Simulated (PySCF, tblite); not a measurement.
**C4H8GeOSi: geometry, infrared bands and NMR shifts**

Aim: predict the infrared bands and NMR shifts of C4H8GeOSi (`C=[C]1[SiH2][C@H](C=O)[GeH2]1`).

Programs: tblite 0.8.0 and PySCF 2.14.0, with density-fitted response routines of our own. Each step states its level of theory. These are calculated values for one molecule in the gas phase, unless marked as measured. Atoms count from 0, in the outputs and in this text.

### 1 Starting geometry

15 atoms, charge 0, multiplicity 1; geometry from: force field or distance geometry start.

Bonds of the start (Å): C0–C1 1.35, C1–Si2 1.84, Si2–C3 1.89, C3–C4 1.47, C4–O5 1.23, C3–Ge6 1.96, Ge6–C1 1.93, C0–H7 1.09, C0–H8 1.09, Si2–H9 1.46, Si2–H10 1.46, C3–H11 1.09, C4–H12 1.10, Ge6–H13 1.54, Ge6–H14 1.55.

### 2 Optimising the geometry with GFN2-xTB

What the job is given:

```
{"job": {"kind": "relax", "xc": "GFN2-xTB", "basis": "xTB"}, "charge": 0, "multiplicity": 1}
C      2.701700    -0.107300    -0.235600
C      1.382600    -0.058700     0.039800
Si     0.120100     1.225100     0.402200
C     -1.038700     0.100400    -0.585200
C     -2.462500     0.196000    -0.230500
O     -2.901400     0.969300     0.620300
Ge    -0.038300    -1.343200     0.280800
H      3.220100    -1.048300    -0.396900
H      3.294800     0.802800    -0.310600
H      0.356300     2.529400    -0.220500
H     -0.356700     1.246100     1.780000
H     -0.765300     0.144700    -1.638400
H     -3.215700    -0.417500    -0.737000
H      0.136300    -2.628000    -0.545500
H     -0.437700    -1.602800     1.755300
```

On the command line:

```console
$ OMP_NUM_THREADS=1 python probes_run.py task.json out
```

The driver reads the jobs from task.json and runs them one after another.

Standard output:

```text
step      E/eV     max force
  0    -550.64161    2.976
  1    -550.79313    2.133
  2    -550.89445    0.939
  3    -550.95818    0.889
  4    -551.02742    1.075
  5    -551.06162    0.680
  6    -551.09111    0.513
  7    -551.11240    0.446
  8    -551.12380    0.342
  9    -551.13143    0.205
 10    -551.13802    0.214
 11    -551.14479    0.236
 12    -551.15098    0.245
 13    -551.15641    0.194
 14    -551.16083    0.162
 15    -551.16534    0.182
 16    -551.17057    0.237
 17    -551.17605    0.240
 18    -551.18129    0.158
 19    -551.18616    0.190
 20    -551.19101    0.188
 21    -551.19649    0.252
 22    -551.20247    0.224
 23    -551.20837    0.225
 24    -551.21449    0.248
 25    -551.22116    0.199
 26    -551.22785    0.195
 27    -551.23392    0.178
 28    -551.23905    0.179
 29    -551.24329    0.164
 30    -551.24590    0.347
 31    -551.24886    0.236
 32    -551.25133    0.107
 33    -551.25385    0.106
 34    -551.25610    0.141
 35    -551.26081    0.231
 36    -551.26675    0.269
 37    -551.27378    0.260
 38    -551.28102    0.190
 39    -551.28719    0.162
 40    -551.29101    0.303
 41    -551.29436    0.296
 42    -551.30042    0.224
 43    -551.30818    0.712
 44    -551.31275    0.423
 45    -551.31769    0.296
 46    -551.32440    0.235
 47    -551.33211    0.217
 48    -551.33908    0.173
 49    -551.33978    0.707
 50    -551.34689    0.174
 51    -551.34987    0.141
 52    -551.35533    0.333
 53    -551.35916    0.439
 54    -551.36474    0.374
 55    -551.37016    0.243
 56    -551.37345    0.141
 57    -551.37418    0.471
 58    -551.37703    0.152
 59    -551.37932    0.117
 60    -551.38200    0.103
 61    -551.38322    0.101
 62    -551.38456    0.091
 63    -551.38638    0.103
 64    -551.38852    0.167
 65    -551.39087    0.196
 66    -551.39338    0.149
 67    -551.39565    0.115
 68    -551.39712    0.108
 69    -551.39794    0.107
 70    -551.39884    0.079
 71    -551.39987    0.071
 72    -551.40154    0.059
 73    -551.40224    0.060
 74    -551.40288    0.055
 75    -551.40342    0.051
 76    -551.40403    0.048
 77    -551.40461    0.078
 78    -551.40521    0.067
 79    -551.40599    0.060
 80    -551.40667    0.058
 81    -551.40724    0.066
 82    -551.40769    0.049
 83    -551.40804    0.040
 84    -551.40839    0.038
 85    -551.40868    0.048
 86    -551.40894    0.059
 87    -551.40929    0.065
 88    -551.40984    0.064
 89    -551.41063    0.067
 90    -551.41153    0.094
 91    -551.41232    0.110
 92    -551.41302    0.092
 93    -551.41379    0.063
 94    -551.41481    0.068
 95    -551.41611    0.156
 96    -551.40909    0.490
 97    -551.41816    0.167
 98    -551.41947    0.156
 99    -551.42213    0.329
100    -551.42491    0.091
101    -551.42670    0.093
102    -551.42537    0.454
103    -551.43105    0.097
104    -551.43290    0.095
105    -551.43105    0.643
106    -551.43823    0.112
107    -551.43985    0.079
108    -551.44048    0.362
109    -551.44291    0.080
110    -551.44365    0.070
111    -551.44506    0.068
112    -551.44561    0.099
113    -551.44607    0.066
114    -551.44660    0.092
115    -551.44738    0.097
116    -551.44797    0.069
117    -551.44865    0.058
118    -551.44905    0.047
119    -551.44930    0.043
120    -551.44943    0.025
121    -551.44962    0.033
122    -551.44979    0.040
123    -551.45003    0.048
124    -551.45018    0.027
125    -551.45026    0.040
126    -551.45030    0.017
127    -551.45033    0.018
128    -551.45037    0.015
129    -551.45038    0.012
130    -551.45039    0.012
131    -551.45040    0.012
132    -551.45040    0.007
```

Step by step: (not every step is listed)

```
step  energy from step 0 (eV)  largest force (eV/Å)
   0                   0.0000                2.9762
   1                  -0.1515                2.1328
   2                  -0.2528                0.9395
   3                  -0.3166                0.8892
   4                  -0.3858                1.0748
   5                  -0.4200                0.6802
   6                  -0.4495                0.5126
   7                  -0.4708                0.4458
   8                  -0.4822                0.3425
  19                  -0.5445                0.1904
  30                  -0.6043                0.3467
  41                  -0.6527                0.2956
  52                  -0.7137                0.3327
  63                  -0.7448                0.1027
  74                  -0.7613                0.0547
  85                  -0.7671                0.0484
  96                  -0.7675                0.4898
 107                  -0.7982                0.0786
 118                  -0.8074                0.0466
 127                  -0.8087                0.0175
 128                  -0.8088                0.0146
 129                  -0.8088                0.0116
 130                  -0.8088                0.0121
 131                  -0.8088                0.0124
 132                  -0.8088                0.0066
```

Distances of close pairs at the start and the end, largest changes first:

```
   bond  before (Å)  after (Å)  change (Å)
Si2–Ge6       2.576      2.826      +0.250
 Si2–C3       1.893      1.954      +0.061
 C1–Si2       1.837      1.894      +0.057
 C3–Ge6       1.958      2.012      +0.054
 C1–Ge6       1.931      1.981      +0.051
Ge6–H14       1.550      1.502      -0.047
  C0–C1       1.348      1.323      -0.025
  C3–C4       1.470      1.449      -0.021
```

The next job starts from the end point, and lists it.

### 3 Vibrational analysis with GFN2-xTB

What the job is given:

```
{"job": {"kind": "ir", "xc": "GFN2-xTB", "basis": "xTB"}, "charge": 0, "multiplicity": 1}
C      2.412218    -0.060876     0.786881
C      1.269906    -0.074692     0.119388
Si     0.178268     1.318137    -0.554930
C     -1.295653     0.041094    -0.677890
C     -2.060261     0.207052     0.541764
O     -1.698808    -0.254384     1.604632
Ge    -0.035609    -1.491693    -0.343019
H      2.868116    -0.965941     1.161207
H      2.950046     0.854725     0.992050
H      0.512384     1.751329    -1.914642
H     -0.095087     2.454785     0.322568
H     -1.891206     0.144108    -1.580016
H     -2.986412     0.812797     0.482886
H      0.324352    -2.209369    -1.631583
H     -0.456668    -2.519081     0.668791
```

Standard output:

```text
mode    cm-1     km/mol
  1      44.9      1.61
  2     122.2      6.43
  3     150.7     11.53
  4     198.4      1.74
  5     230.0      2.11
  6     248.8      3.67
  7     316.9      5.35
  8     384.8      4.46
  9     444.1     43.23
 10     461.1     25.03
 11     487.8     12.81
 12     512.0     16.40
 13     527.2     63.60
 14     564.5     15.53
 15     627.0     44.02
 16     666.6    100.44
 17     672.7    211.49
 18     703.5     54.44
 19     744.3    250.49
 20     763.2    308.35
 21     799.2    183.82
 22     911.3      5.45
 23     922.5     23.01
 24     982.8     77.06
 25    1059.8     20.67
 26    1072.0      0.47
 27    1210.4    147.73
 28    1359.3     33.66
 29    1414.1      1.47
 30    1669.4     19.55
 31    1691.5    303.43
 32    1861.6    359.45
 33    1980.4    401.91
 34    2237.1    358.13
 35    2272.9    300.77
 36    2742.1    205.59
 37    2997.2     42.36
 38    3043.4     45.40
 39    3064.9     29.27
```

The strongest bands and the atoms that carry them (share of the mass-weighted mode):

```
cm⁻¹  km/mol                                atoms
 673   211.5  H9 20 %, H8 14 %, H7 14 %, H14 12 %
 744   250.5  C3 41 %, C4 11 %, O5 11 %, H11 11 %
 763   308.4                    H9 42 %, H10 41 %
1692   303.4                     C4 59 %, O5 36 %
1862   359.4                   H13 86 %, H14 13 %
1980   401.9                   H14 86 %, H13 13 %
2237   358.1                              H9 96 %
2273   300.8                             H10 96 %
```

### 4 NMR shieldings: PBE0/pcSseg-1

Settings changed since step 3:

```diff
@@ -1,2 +1,2 @@
-{"job": {"kind": "ir", "xc": "GFN2-xTB", "basis": "xTB"}, "charge": 0, "multiplicity": 1}
+{"job": {"kind": "nmr", "xc": "PBE0", "basis": "pcSseg-1"}, "charge": 0, "multiplicity": 1}
 C      2.412218    -0.060876     0.786881
```

With the program's defaults for keys left out, this is: GIAO PBE0/pcSseg-1 NMR shielding, non-relativistic, gas phase.

Standard output:

```text
coarse grid: 59504 points
cycle   1  E = -2597.8128714263  dE =  2.626e-01  |g| = 1.174e+00  |ddm| = 3.763e+00
cycle   2  E = -2597.3330635611  dE =  4.798e-01  |g| = 1.899e+00  |ddm| = 2.812e+00
cycle   3  E = -2597.9591104974  dE = -6.260e-01  |g| = 4.408e-01  |ddm| = 2.406e+00
cycle   4  E = -2597.9928031921  dE = -3.369e-02  |g| = 9.514e-02  |ddm| = 3.815e-01
cycle   5  E = -2597.9941316853  dE = -1.328e-03  |g| = 2.625e-02  |ddm| = 8.840e-02
cycle   6  E = -2597.9942829267  dE = -1.512e-04  |g| = 1.168e-02  |ddm| = 3.212e-02
cycle   7  E = -2597.9943139989  dE = -3.107e-05  |g| = 3.218e-03  |ddm| = 1.164e-02
cycle   8  E = -2597.9943165413  dE = -2.542e-06  |g| = 7.814e-04  |ddm| = 3.015e-03
final grid: 123984 points
cycle   9  E = -2597.9943714176  dE =  1.212e-07  |g| = 1.287e-03  |ddm| = 2.971e-03
cycle  10  E = -2597.9943706208  dE =  7.968e-07  |g| = 2.438e-03  |ddm| = 2.827e-03
cycle  11  E = -2597.9943717157  dE = -1.095e-06  |g| = 2.342e-04  |ddm| = 1.949e-03
cycle  12  E = -2597.9943717276  dE = -1.192e-08  |g| = 1.676e-05  |ddm| = 2.192e-04
cycle  13  E = -2597.9943717276  dE = -3.774e-11  |g| = 1.056e-05  |ddm| = 2.743e-05
converged SCF energy = -2597.9943717276

GIAO shielding tensors (ppm)
atom      isotropic    diamagn.    paramagn.     s11        s22        s33       span
  0 C       32.895     251.220    -218.325    -88.530     31.263    155.953    244.483
  1 C       29.133     265.789    -236.656    -58.368      4.130    141.637    200.005
  2 Si     387.756     880.639    -492.883    337.734    382.213    443.322    105.588
  3 C      146.218     261.872    -115.653    113.922    142.992    181.741     67.819
  4 C      -21.104     246.983    -268.087   -123.998    -42.661    103.347    227.345
  5 O     -297.133     403.350    -700.483   -820.739   -399.670    329.009   1149.748
  6 Ge    1463.053    2755.484   -1292.430   1366.992   1440.847   1581.322    214.330
  7 H       24.927      29.816      -4.889     20.820     23.989     29.971      9.151
  8 H       24.870      29.502      -4.632     20.979     24.238     29.392      8.414
  9 H       26.547      29.542      -2.995     23.431     24.677     31.534      8.103
 10 H       26.816      29.332      -2.517     23.218     25.066     32.162      8.944
 11 H       28.858      33.279      -4.421     26.241     26.736     33.597      7.356
 12 H       21.389      27.570      -6.181     19.004     19.682     25.483      6.479
 13 H       26.765      29.562      -2.797     21.202     21.422     37.672     16.471
 14 H       26.281      29.084      -2.803     20.289     21.283     37.270     16.982
```

Run time: 58 s. Hardware: 1 thread of Arm Neoverse N1, shared host; peak memory 0.98 GiB.

Shifts follow as δ = σ(reference) − σ, with reference shieldings (ppm) from runs at the same level and on the same kind of geometry: ¹H TMS 31.72, ¹³C TMS 186.9, ²⁹Si TMS 349.2, ¹⁷O H2O 336.1, ⁷³Ge GeMe4 1331. The references are single molecules in the gas phase, so shifts against H2O, NH3, PH3, H3PO4 or CFCl3 are not on the usual liquid scales and can be off by tens of ppm.

```
atoms                                                  environment  σ (ppm)  δ (ppm)
   C4                                     aldehyde carbonyl carbon    -21.1    208.0
   C1                              fully substituted alkene carbon     29.1    157.8
   C0                                         terminal =CH2 carbon     32.9    154.0
   C3                  sp3 CH bonded to Ge and Si, α to a carbonyl    146.2     40.7
  H12                      hydrogen on an aldehyde carbonyl carbon    21.39    10.33
   H8                           hydrogen on a terminal =CH2 carbon    24.87     6.85
   H7                           hydrogen on a terminal =CH2 carbon    24.93     6.79
  H14  hydrogen on a germanium bonded to 2 C, in a 4-membered ring    26.28     5.44
   H9    hydrogen on a silicon bonded to 2 C, in a 4-membered ring    26.55     5.17
  H13  hydrogen on a germanium bonded to 2 C, in a 4-membered ring    26.77     4.95
  H10    hydrogen on a silicon bonded to 2 C, in a 4-membered ring    26.82     4.90
  H11   hydrogen on an sp3 CH bonded to Ge and Si, α to a carbonyl    28.86     2.86
  Si2             silicon bonded to 2 C, 2 H, in a 4-membered ring    387.8    -38.6
   O5                                              aldehyde oxygen   -297.1    633.2
  Ge6           germanium bonded to 2 C, 2 H, in a 4-membered ring     1463     -132
```

The run also stored atomic charges by several schemes (e):

```csv
atoms,Mulliken,IAO,Hirshfeld,ESP fit
C0,-0.05,-0.25,-0.08,-0.40
C1,-0.74,-0.48,-0.17,-0.17
Si2,0.76,0.76,0.34,0.47
C3,-0.81,-0.66,-0.20,-0.48
C4,0.33,0.25,0.11,0.46
O5,-0.39,-0.44,-0.23,-0.48
Ge6,0.55,0.63,0.34,0.41
```

Mayer bond orders: C0–C1 2.00, C1–Si2 0.85, Si2–C3 0.79, C3–C4 0.98, C4–O5 1.89, C3–Ge6 0.84, Ge6–C1 0.83.

Ring of atoms C1, Si2, C3, Ge6: NICS(0) 0.7, NICS(1) -1.0, NICS(1)zz 2.8 ppm (means of both faces).

### 5 Outcome

```
                                 quantity                                                value
strongest single infrared mode (GFN2-xTB)                                1980 cm⁻¹, 402 km/mol
             zero-point energy (GFN2-xTB)                                        60.3 kcal/mol
   ¹³C shifts against TMS (PBE0/pcSseg-1)                        208.0, 157.8, 154.0, 40.7 ppm
    ¹H shifts against TMS (PBE0/pcSseg-1)  10.33, 6.85, 6.79, 5.44, 5.17, 4.95, 4.90, 2.86 ppm
  ²⁹Si shifts against TMS (PBE0/pcSseg-1)                                            -38.6 ppm
   ¹⁷O shifts against H2O (PBE0/pcSseg-1)                                            633.2 ppm
⁷³Ge shifts against GeMe4 (PBE0/pcSseg-1)                                             -132 ppm
```

What this shows: The optimisation took 132 steps and gained 0.809 eV; among the close pairs (by a distance rule), Si2–Ge6 changed most, from 2.576 to 2.826 Å. No mode is imaginary among the 39: a minimum at this level. The strongest single mode, at 1980 cm⁻¹, moves mainly H14. GFN2-xTB is a fitted tight-binding method: band positions and strengths are rough. Its intensities can rank the bands wrongly. C4 (aldehyde carbonyl carbon) lies farthest downfield among carbon, at 208.0 ppm; the double bond to the heteroatom, with no lone-pair donor beside it, deshields it most. H12 (hydrogen on an aldehyde carbonyl carbon) lies farthest downfield among hydrogen, at 10.33 ppm; the formyl region, downfield of aromatic protons. At PBE0/pcSseg-1: Shielding is most anisotropic at O5 (span 1150 ppm, paramagnetic term -700 ppm). Spin-orbit coupling is left out, which matters for shieldings and couplings at and beside the heavy atoms.
